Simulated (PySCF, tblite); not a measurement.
# C4H16GeSi2: geometry, infrared bands and NMR shifts

Aim: predict the infrared bands and NMR shifts of C4H16GeSi2 (`C[CH](C)[Ge@H]([CH3])[SiH2][SiH3]`).

Computed with tblite 0.8.0 and PySCF 2.14.0, with density-fitted response routines of our own, on a single molecule in the gas phase. Atoms are numbered from 0 throughout.

## (1) The molecule as given

23 atoms, charge 0, multiplicity 1; geometry from: force field or distance geometry start.

Bonds of the start (Å): C0–C1 1.52, C1–C2 1.53, C1–Ge3 1.96, Ge3–C4 1.97, Ge3–Si5 2.31, Si5–Si6 2.22, C0–H7 1.13, C0–H8 1.09, C0–H9 1.11, C1–H10 1.11, C2–H11 1.11, C2–H12 1.11, C2–H13 1.09, Ge3–H14 1.54, C4–H15 1.10, C4–H16 1.12, C4–H17 1.12, Si5–H18 1.48, Si5–H19 1.48, Si6–H20 1.46, Si6–H21 1.47, Si6–H22 1.46.

## (2) Optimising the geometry with GFN2-xTB

Job settings and geometry (Å):

```
{"job": {"kind": "relax", "xc": "GFN2-xTB", "basis": "xTB"}, "charge": 0, "multiplicity": 1}
C     -1.449100     1.721400    -0.672400
C     -1.678700     0.220500    -0.606100
C     -2.386200    -0.001300     0.733100
Ge     0.032200    -0.728100    -0.569200
C     -0.216000    -2.265000     0.631600
Si     1.549400     0.754200     0.335200
Si     3.658600     0.136500    -0.011000
H     -1.450800     2.128500     0.377500
H     -0.495000     1.992300    -1.127100
H     -2.319900     2.137800    -1.218800
H     -2.301300    -0.090000    -1.465500
H     -3.293700     0.642900     0.692300
H     -1.749200     0.372400     1.563800
H     -2.735400    -1.029600     0.862900
H      0.449300    -1.204200    -1.978100
H     -1.272600    -2.450000     0.879200
H      0.416900    -2.134100     1.542700
H      0.154500    -3.192200     0.127500
H      1.386600     2.095500    -0.266500
H      1.283400     0.901200     1.787000
H      4.272600     0.965600    -1.050500
H      4.375000     0.328400     1.260700
H      3.764900    -1.275500    -0.361100
```

The run is started by

```
$ OMP_NUM_THREADS=1 python probes_run.py task.json out
```

One launch serves the whole session: the jobs run in the order shown.

Output:

```text
step      E/eV     max force
  0    -600.21594    1.391
  1    -600.35855    0.772
  2    -600.43571    0.612
  3    -600.47680    0.597
  4    -600.53619    0.423
  5    -600.57130    0.425
  6    -600.60731    0.378
  7    -600.63962    0.374
  8    -600.67020    0.351
  9    -600.69374    0.307
 10    -600.71288    0.268
 11    -600.73017    0.311
 12    -600.74631    0.302
 13    -600.76017    0.290
 14    -600.77255    0.241
 15    -600.78478    0.272
 16    -600.79648    0.316
 17    -600.80594    0.205
 18    -600.81253    0.209
 19    -600.81821    0.178
 20    -600.82538    0.292
 21    -600.83428    0.294
 22    -600.84346    0.297
 23    -600.85115    0.250
 24    -600.85725    0.178
 25    -600.86223    0.196
 26    -600.86692    0.225
 27    -600.87197    0.268
 28    -600.87691    0.212
 29    -600.88100    0.135
 30    -600.88384    0.109
 31    -600.88585    0.142
 32    -600.88763    0.144
 33    -600.88926    0.110
 34    -600.89060    0.095
 35    -600.89166    0.086
 36    -600.89270    0.102
 37    -600.89378    0.095
 38    -600.89513    0.076
 39    -600.89556    0.052
 40    -600.89610    0.057
 41    -600.89661    0.054
 42    -600.89744    0.092
 43    -600.89843    0.108
 44    -600.89955    0.083
 45    -600.90062    0.068
 46    -600.90167    0.067
 47    -600.90282    0.113
 48    -600.90416    0.126
 49    -600.90573    0.098
 50    -600.90762    0.104
 51    -600.91006    0.116
 52    -600.91326    0.159
 53    -600.91720    0.170
 54    -600.92138    0.130
 55    -600.92475    0.121
 56    -600.92694    0.100
 57    -600.92738    0.177
 58    -600.92818    0.222
 59    -600.93122    0.085
 60    -600.93259    0.058
 61    -600.93559    0.136
 62    -600.93664    0.056
 63    -600.93745    0.053
 64    -600.93880    0.074
 65    -600.93975    0.091
 66    -600.94110    0.079
 67    -600.94213    0.056
 68    -600.94281    0.063
 69    -600.94336    0.057
 70    -600.94406    0.058
 71    -600.94552    0.082
 72    -600.94691    0.085
 73    -600.94886    0.103
 74    -600.95071    0.101
 75    -600.95244    0.102
 76    -600.95393    0.086
 77    -600.95537    0.083
 78    -600.95638    0.106
 79    -600.95750    0.095
 80    -600.95838    0.052
 81    -600.95966    0.051
 82    -600.96039    0.080
 83    -600.96155    0.089
 84    -600.96239    0.061
 85    -600.96320    0.059
 86    -600.96382    0.049
 87    -600.96439    0.047
 88    -600.96486    0.053
 89    -600.96528    0.062
 90    -600.96567    0.054
 91    -600.96599    0.048
 92    -600.96630    0.034
 93    -600.96654    0.028
 94    -600.96668    0.026
 95    -600.96679    0.025
 96    -600.96691    0.023
 97    -600.96703    0.026
 98    -600.96715    0.027
 99    -600.96727    0.022
100    -600.96737    0.021
101    -600.96746    0.022
102    -600.96757    0.024
103    -600.96770    0.027
104    -600.96782    0.024
105    -600.96791    0.020
106    -600.96800    0.018
107    -600.96812    0.024
108    -600.96826    0.030
109    -600.96841    0.033
110    -600.96855    0.030
111    -600.96869    0.034
112    -600.96883    0.033
113    -600.96898    0.037
114    -600.96912    0.027
115    -600.96928    0.029
116    -600.96947    0.028
117    -600.96974    0.035
118    -600.97003    0.033
119    -600.97028    0.031
120    -600.97050    0.029
121    -600.97072    0.029
122    -600.97099    0.035
123    -600.97123    0.030
124    -600.97140    0.029
125    -600.97154    0.027
126    -600.97174    0.040
127    -600.97203    0.041
128    -600.97229    0.029
129    -600.97245    0.029
130    -600.97255    0.027
131    -600.97268    0.030
132    -600.97286    0.032
133    -600.97308    0.039
134    -600.97326    0.026
135    -600.97337    0.021
136    -600.97344    0.020
137    -600.97354    0.025
138    -600.97368    0.036
139    -600.97389    0.042
140    -600.97414    0.043
141    -600.97439    0.031
142    -600.97458    0.027
143    -600.97477    0.032
144    -600.97500    0.037
145    -600.97524    0.042
146    -600.97546    0.036
147    -600.97567    0.038
148    -600.97589    0.042
149    -600.97612    0.054
150    -600.97645    0.044
151    -600.97694    0.038
152    -600.97718    0.035
153    -600.97747    0.050
154    -600.97773    0.047
155    -600.97795    0.036
156    -600.97808    0.021
157    -600.97817    0.019
158    -600.97824    0.019
159    -600.97835    0.020
160    -600.97845    0.026
161    -600.97857    0.027
162    -600.97867    0.024
163    -600.97876    0.021
164    -600.97885    0.015
165    -600.97892    0.020
166    -600.97900    0.024
167    -600.97908    0.021
168    -600.97916    0.018
169    -600.97923    0.018
170    -600.97930    0.017
171    -600.97936    0.018
172    -600.97940    0.015
173    -600.97943    0.012
174    -600.97947    0.013
175    -600.97950    0.013
176    -600.97954    0.013
177    -600.97958    0.013
178    -600.97961    0.012
179    -600.97963    0.010
180    -600.97965    0.010
```

The steps of the relaxation: (not every step is listed)

| step | energy from step 0 (eV) | largest force (eV/Å) |
| --- | --- | --- |
| 0 | 0.0000 | 1.3914 |
| 1 | -0.1426 | 0.7721 |
| 2 | -0.2198 | 0.6116 |
| 3 | -0.2609 | 0.5971 |
| 4 | -0.3202 | 0.4229 |
| 5 | -0.3554 | 0.4251 |
| 6 | -0.3914 | 0.3780 |
| 7 | -0.4237 | 0.3744 |
| 8 | -0.4543 | 0.3510 |
| 24 | -0.6413 | 0.1779 |
| 40 | -0.6802 | 0.0571 |
| 56 | -0.7110 | 0.1000 |
| 72 | -0.7310 | 0.0845 |
| 88 | -0.7489 | 0.0533 |
| 104 | -0.7519 | 0.0244 |
| 120 | -0.7546 | 0.0295 |
| 136 | -0.7575 | 0.0202 |
| 152 | -0.7612 | 0.0349 |
| 168 | -0.7632 | 0.0179 |
| 175 | -0.7636 | 0.0131 |
| 176 | -0.7636 | 0.0127 |
| 177 | -0.7636 | 0.0135 |
| 178 | -0.7637 | 0.0122 |
| 179 | -0.7637 | 0.0098 |
| 180 | -0.7637 | 0.0102 |

Close pairs (by a distance rule), those that changed most:

| bond | before (Å) | after (Å) | change (Å) |
| --- | --- | --- | --- |
| Si5–Si6 | 2.225 | 2.317 | +0.092 |
| C1–Ge3 | 1.957 | 2.015 | +0.059 |
| Ge3–Si5 | 2.306 | 2.362 | +0.056 |
| C0–H7 | 1.126 | 1.089 | -0.037 |
| C4–H17 | 1.119 | 1.087 | -0.032 |
| C4–H16 | 1.117 | 1.087 | -0.030 |
| C2–H11 | 1.114 | 1.090 | -0.023 |
| C2–H12 | 1.112 | 1.090 | -0.022 |

The next job starts from the end point, and lists it.

## (3) Vibrational analysis with GFN2-xTB

Job settings and geometry (Å):

```
{"job": {"kind": "ir", "xc": "GFN2-xTB", "basis": "xTB"}, "charge": 0, "multiplicity": 1}
C     -1.876422     1.609300    -1.093146
C     -1.836527     0.256835    -0.395341
C     -2.304004     0.384608     1.047612
Ge     0.014830    -0.534813    -0.478907
C     -0.071664    -2.406853     0.179449
Si     1.674548     0.730709     0.627280
Si     3.839893    -0.008945     0.265081
H     -1.222382     2.317816    -0.586167
H     -1.544525     1.515822    -2.126160
H     -2.886874     2.018422    -1.092637
H     -2.517856    -0.420868    -0.920605
H     -3.313039     0.794615     1.095567
H     -1.641996     1.048397     1.602985
H     -2.308400    -0.586456     1.540683
H      0.312179    -0.668969    -1.975591
H     -0.860765    -2.964729    -0.317851
H     -0.265117    -2.431424     1.249017
H      0.867995    -2.923103     0.001037
H      1.519942     2.142377     0.243710
H      1.345081     0.719971     2.062251
H      4.483194     0.668868    -0.862713
H      4.699510     0.210662     1.430469
H      3.887644    -1.445257    -0.028587
```

Output:

```text
mode    cm-1     km/mol
  1     -26.5      0.00
  2      -2.9      0.02
  3      32.0      0.03
  4      56.0      0.43
  5      92.9      0.35
  6     104.1      0.82
  7     130.2      2.41
  8     132.6      0.53
  9     222.6      0.24
 10     234.0      0.34
 11     244.8      6.46
 12     270.2      2.40
 13     322.0      7.57
 14     332.5     26.32
 15     398.2      1.13
 16     443.5     23.63
 17     448.6     15.10
 18     471.4      1.27
 19     518.6     11.27
 20     557.8    157.37
 21     572.1     18.81
 22     593.1    426.07
 23     623.2    341.92
 24     674.0     68.30
 25     764.9     62.67
 26     779.6    555.65
 27     810.0      3.12
 28     813.7    130.88
 29     818.8    277.05
 30     827.3     84.06
 31     931.9      3.26
 32     939.4      2.80
 33     990.1      1.04
 34    1021.4     15.64
 35    1136.0      0.67
 36    1169.9      3.68
 37    1240.4     29.14
 38    1304.3      0.09
 39    1328.6      2.82
 40    1408.6      3.00
 41    1419.6      1.32
 42    1473.1      0.47
 43    1476.7      0.05
 44    1494.5      1.23
 45    1504.1      1.30
 46    1504.9      2.76
 47    1510.8      4.82
 48    1792.4    535.45
 49    2158.9    275.15
 50    2168.5    176.50
 51    2221.3    346.93
 52    2239.6    289.84
 53    2240.4    333.93
 54    2906.2     56.56
 55    2991.1      1.76
 56    2995.0    150.80
 57    3000.2      8.15
 58    3006.3     90.69
 59    3008.7      1.79
 60    3011.5      9.53
 61    3012.5     54.58
 62    3013.4     51.64
 63    3015.8     20.31
```

The strongest bands and the atoms that carry them (share of the mass-weighted mode):

| cm⁻¹ | km/mol | atoms |
| --- | --- | --- |
| 593 | 426.1 | H18 57 %, H14 30 % |
| 623 | 341.9 | H14 54 %, H19 14 %, H16 10 % |
| 780 | 555.6 | H20 24 %, H21 23 %, H22 21 % |
| 819 | 277.1 | H20 21 %, H16 20 %, H14 15 %, H21 10 % |
| 1792 | 535.5 | H14 98 % |
| 2221 | 346.9 | H22 94 % |
| 2240 | 289.8 | H21 96 % |
| 2240 | 333.9 | H20 95 % |

## (4) Shielding tensors: PBE0/pcSseg-1

The job, as its differences from that of step 3:

```diff
@@ -1,2 +1,2 @@
-{"job": {"kind": "ir", "xc": "GFN2-xTB", "basis": "xTB"}, "charge": 0, "multiplicity": 1}
+{"job": {"kind": "nmr", "xc": "PBE0", "basis": "pcSseg-1"}, "charge": 0, "multiplicity": 1}
 C     -1.876422     1.609300    -1.093146
```

With the program's defaults for keys left out, this is: GIAO PBE0/pcSseg-1 NMR shielding, non-relativistic, gas phase.

Output:

```text
coarse grid: 80512 points
cycle   1  E = -2816.9846291097  dE = -5.858e-01  |g| = 9.408e-01  |ddm| = 4.160e+00
cycle   2  E = -2816.9401795779  dE =  4.445e-02  |g| = 9.949e-01  |ddm| = 1.133e+00
cycle   3  E = -2817.0740936614  dE = -1.339e-01  |g| = 1.029e-01  |ddm| = 7.421e-01
cycle   4  E = -2817.0761924809  dE = -2.099e-03  |g| = 3.905e-02  |ddm| = 1.298e-01
cycle   5  E = -2817.0765656656  dE = -3.732e-04  |g| = 6.580e-03  |ddm| = 3.865e-02
cycle   6  E = -2817.0765760403  dE = -1.037e-05  |g| = 1.947e-03  |ddm| = 9.544e-03
cycle   7  E = -2817.0765771559  dE = -1.116e-06  |g| = 4.889e-04  |ddm| = 2.897e-03
final grid: 167680 points
cycle   8  E = -2817.0765856364  dE = -4.956e-08  |g| = 5.831e-04  |ddm| = 2.561e-03
cycle   9  E = -2817.0765855816  dE =  5.477e-08  |g| = 7.362e-04  |ddm| = 1.194e-03
cycle  10  E = -2817.0765857257  dE = -1.441e-07  |g| = 5.698e-05  |ddm| = 6.835e-04
cycle  11  E = -2817.0765857265  dE = -7.731e-10  |g| = 8.316e-06  |ddm| = 5.461e-05
converged SCF energy = -2817.0765857265

GIAO shielding tensors (ppm)
atom      isotropic    diamagn.    paramagn.     s11        s22        s33       span
  0 C      163.422     248.753     -85.331    147.819    156.296    186.151     38.332
  1 C      160.363     251.111     -90.747    151.944    159.797    169.350     17.406
  2 C      164.744     249.292     -84.548    153.103    156.229    184.900     31.797
  3 Ge    1460.328    2760.272   -1299.944   1362.807   1447.220   1570.957    208.150
  4 C      191.858     252.095     -60.237    185.631    192.670    197.273     11.642
  5 Si     484.258     882.528    -398.269    478.652    485.873    488.251      9.599
  6 Si     467.620     879.659    -412.040    459.423    462.676    480.760     21.337
  7 H       30.684      31.963      -1.280     25.572     31.014     35.465      9.893
  8 H       30.268      31.393      -1.125     25.048     28.689     37.067     12.020
  9 H       30.424      29.747       0.677     25.774     27.174     38.324     12.550
 10 H       30.288      34.056      -3.768     26.625     28.070     36.167      9.542
 11 H       30.457      30.052       0.405     25.863     27.182     38.325     12.462
 12 H       30.794      32.322      -1.529     25.824     31.084     35.473      9.649
 13 H       30.271      32.132      -1.861     24.609     29.878     36.327     11.718
 14 H       27.586      32.965      -5.379     21.450     22.815     38.492     17.042
 15 H       31.389      31.308       0.082     25.746     28.316     40.106     14.360
 16 H       31.420      32.359      -0.939     26.532     29.015     38.713     12.181
 17 H       31.401      31.384       0.017     25.206     29.039     39.959     14.754
 18 H       28.313      30.166      -1.853     23.267     27.397     34.275     11.008
 19 H       28.416      30.467      -2.051     23.790     27.274     34.183     10.393
 20 H       28.194      28.535      -0.341     24.563     25.778     34.242      9.679
 21 H       28.102      28.110      -0.008     24.218     25.476     34.612     10.394
 22 H       28.312      29.226      -0.913     23.823     27.854     33.260      9.438
```

Run time: 54 s. Hardware: 1 thread of Arm Neoverse V1, shared host; peak memory 1 GiB.

The references, computed at this level on geometries of the same kind, shield at (ppm): ¹H TMS 31.72, ¹³C TMS 186.9, ²⁹Si TMS 349.2, ⁷³Ge GeMe4 1331. Their shielding less the atom's gives the shift. The references are single molecules in the gas phase. Atoms listed in one row are averaged.

| atoms | environment | σ (ppm) | δ (ppm) |
| --- | --- | --- | --- |
| C1 | sp3 CH bonded to Ge | 160.4 | 26.6 |
| C0 | methyl carbon | 163.4 | 23.5 |
| C2 | methyl carbon | 164.7 | 22.2 |
| C4 | methyl carbon bonded to Ge | 191.9 | -4.9 |
| H14 | hydrogen on a germanium bonded to 2 C, Si | 27.59 | 4.13 |
| H20, H21, H22 | hydrogen on a silicon bonded to Si | 28.20 | 3.51 |
| H18 | hydrogen on a silicon bonded to Ge, Si | 28.31 | 3.40 |
| H19 | hydrogen on a silicon bonded to Ge, Si | 28.42 | 3.30 |
| H10 | hydrogen on an sp3 CH bonded to Ge | 30.29 | 1.43 |
| H7, H8, H9 | hydrogen on a methyl carbon | 30.46 | 1.26 |
| H11, H12, H13 | hydrogen on a methyl carbon | 30.51 | 1.21 |
| H15, H16, H17 | hydrogen on a methyl carbon bonded to Ge | 31.40 | 0.31 |
| Ge3 | germanium bonded to 2 C, Si, H | 1460 | -129 |
| Si6 | silicon bonded to Si, 3 H | 467.6 | -118.5 |
| Si5 | silicon bonded to Ge, Si, 2 H | 484.3 | -135.1 |

The run also stored atomic charges by several schemes (e):

| atoms | Mulliken | IAO | Hirshfeld | ESP fit |
| --- | --- | --- | --- | --- |
| C0 | -0.21 | -0.41 | -0.12 | -0.57 |
| C1 | -0.58 | -0.30 | -0.09 | 0.34 |
| C2 | -0.22 | -0.41 | -0.12 | -0.48 |
| Ge3 | 0.16 | 0.50 | 0.28 | 0.30 |
| C4 | -0.53 | -0.66 | -0.21 | -0.59 |
| Si5 | 0.14 | 0.13 | 0.14 | 0.11 |
| Si6 | 0.21 | 0.30 | 0.22 | 0.22 |

Mayer bond orders: C0–C1 1.02, C1–C2 1.01, C1–Ge3 0.92, Ge3–C4 1.01, Ge3–Si5 0.90, Si5–Si6 0.90.

## (5) Results

| quantity | value |
| --- | --- |
| strongest single infrared mode (GFN2-xTB) | 780 cm⁻¹, 556 km/mol |
| zero-point energy (GFN2-xTB) | 110.0 kcal/mol |
| ¹³C shifts against TMS (PBE0/pcSseg-1) | 26.6, 23.5, 22.2, -4.9 ppm |
| ¹H shifts against TMS (PBE0/pcSseg-1, means over atoms taken as alike) | 4.13, 3.51, 3.40, 3.30, 1.43, 1.26, 1.21, 0.31 ppm |
| ⁷³Ge shifts against GeMe4 (PBE0/pcSseg-1) | -129 ppm |
| ²⁹Si shifts against TMS (PBE0/pcSseg-1) | -118.5, -135.1 ppm |

In words: The optimisation took 180 steps and gained 0.764 eV; among the close pairs (by a distance rule), Si5–Si6 changed most, from 2.225 to 2.317 Å. The lowest mode is imaginary (26i cm⁻¹), so the xTB geometry is not a minimum. The strongest single mode, at 780 cm⁻¹, has its largest shares on H20, H21 and H22 (the list is cut at 3 atoms). Unscaled tight-binding wavenumbers are off by several per cent, some by more. Its intensities can rank the bands wrongly. At PBE0/pcSseg-1: The widest tensor belongs to Ge3: span 208 ppm, with a paramagnetic part of -1300 ppm. Spin-orbit coupling is left out, which matters for shieldings and couplings at and beside the heavy atoms.
